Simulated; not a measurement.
# Mo3Os: one candidate structure

Where does Mo3Os go from the start given, Ni3Sn (D0_19) type (P6_3/mmc, No. 194)?

Computed with an electronic-structure code (DFT PBE, scalar-relativistic, plane waves, PAW, unless a step's input says otherwise).

**1. The system as given**

The structure is hexagonal, space group P6_3/mmc (No. 194). Conventional cell: a = 5.623 Å, b = 5.623 Å, c = 4.514 Å, α = 90.00°, β = 90.00°, γ = 120.00°. Mo (site symmetry mm2) is surrounded by 4 Os at 2.78 to 2.81 Å and 8 Mo at 2.78 to 2.82 Å. Os (site symmetry -6m2) has 12 Mo at 2.78 to 2.81 Å as nearest neighbours.

Structure file:

```
CELL_PARAMETERS angstrom
5.62349 0.00000 0.00000
-2.81175 4.87009 0.00000
0.00000 0.00000 4.51372
ATOMIC_POSITIONS crystal
Mo 0.83300 0.66600 0.25000
Mo 0.16700 0.83300 0.75000
Mo 0.33400 0.16700 0.25000
Mo 0.16700 0.33400 0.75000
Mo 0.83300 0.16700 0.25000
Mo 0.66600 0.83300 0.75000
Os 0.33333 0.66667 0.25000
Os 0.66667 0.33333 0.75000
```

**2. A first look at the start**

input.yaml

```yaml
crystal:
  lattice:
    - [5.6234900674, 0.0, 0.0]
    - [-2.8117450337, 4.8700852563, 0.0]
    - [0.0, 0.0, 4.5137184404]
  atoms:
    - { symbol: Mo, position: [0.833, 0.666, 0.25] }
    - { symbol: Mo, position: [0.167, 0.833, 0.75] }
    - { symbol: Mo, position: [0.334, 0.167, 0.25] }
    - { symbol: Mo, position: [0.167, 0.334, 0.75] }
    - { symbol: Mo, position: [0.833, 0.167, 0.25] }
    - { symbol: Mo, position: [0.666, 0.833, 0.75] }
    - { symbol: Os, position: [0.3333333333, 0.6666666667, 0.25] }
    - { symbol: Os, position: [0.6666666667, 0.3333333333, 0.75] }
basis:
  ecutwfc: 420
kpoints:
  mp_grid: { grid: [6, 6, 4] }
hamiltonian:
  xc: pbe
scf:
  occupations: { method: gaussian, width: 0.1 }
  lower_state_search: "off"
output:
  forces: true
  stress: true
  eigenvalues: true
```

Launch:

```console
$ dft run input.yaml --threads 1 --pin off --max-ram 2560MiB --backend cpu --events-out ev --progress --plain --runs-dir out
```

The program printed, cut to the lines that bear on the results:

```text
Warning: RAYON_NUM_THREADS=1 ignored (pool sized by the plan → 1); use --threads N
[...]
Pseudopotentials: kind: paw
Pseudopotential: Mo, paw, valence charge 14, recommended cutoff 420 eV (normal), Mo.paw
Pseudopotential: Os, paw, valence charge 16, recommended cutoff 420 eV (normal), Os.paw
Functional definition: PBE
[...]
Crystal: 8 atoms, lattice volume = 123.617 Å³
Basis set: ecut = 420 eV, 2415 PW (Γ), exchange–correlation on 80×80×64 points (8 copies of the dense FFT grid, shifted against one another)
Bands: 70, of which v1, the nominal top of the filled ones, is band 58 counted from 1 (57 counted from 0)
Symmetry: 24 space group operations
Space group: P63/mmc (ITA 194), of the structure as read, at distance tolerance 5.0e-5 Å
[...]
Entropy (-TS):   -0.044753 eV (-5.594 meV/atom)
Fermi energy:    21.386176 eV
[...]
--- Forces (eV/Å), atoms counted from 1 ---
  atom   1  Mo     0.00000000    -0.27316527     0.00000000
  atom   2  Mo     0.23656806    -0.13658263     0.00000000
  atom   3  Mo     0.23656806     0.13658263     0.00000000
  atom   4  Mo     0.00000000     0.27316527     0.00000000
  atom   5  Mo    -0.23656806     0.13658263     0.00000000
  atom   6  Mo    -0.23656806    -0.13658263     0.00000000
  atom   7  Os     0.00000000     0.00000000     0.00000000
  atom   8  Os     0.00000000    -0.00000000     0.00000000
[...]
--- Stress (GPa, compression-positive) ---
        0.250076      -0.000000       0.000000
        0.000000       0.250076       0.000000
        0.000000       0.000000       2.028909
  P = ⅓ Tr σ = 0.8430 GPa (8.430 kbar)
--- Band table (eV; the first three rows and the last of 21) ---
[...]
```

Wall time 8.8 s (1 thread of Intel Xeon Platinum 8375C at 2.90GHz (Ice Lake), shared host); peak memory 0.52 GiB.

Read-out: pressure 0.8 GPa, largest force 0.27 eV/Å, gap on this mesh none (metal). The gap decides the next run's mesh: 12×12×8 points.

(Part 1 of 3 ends here.)
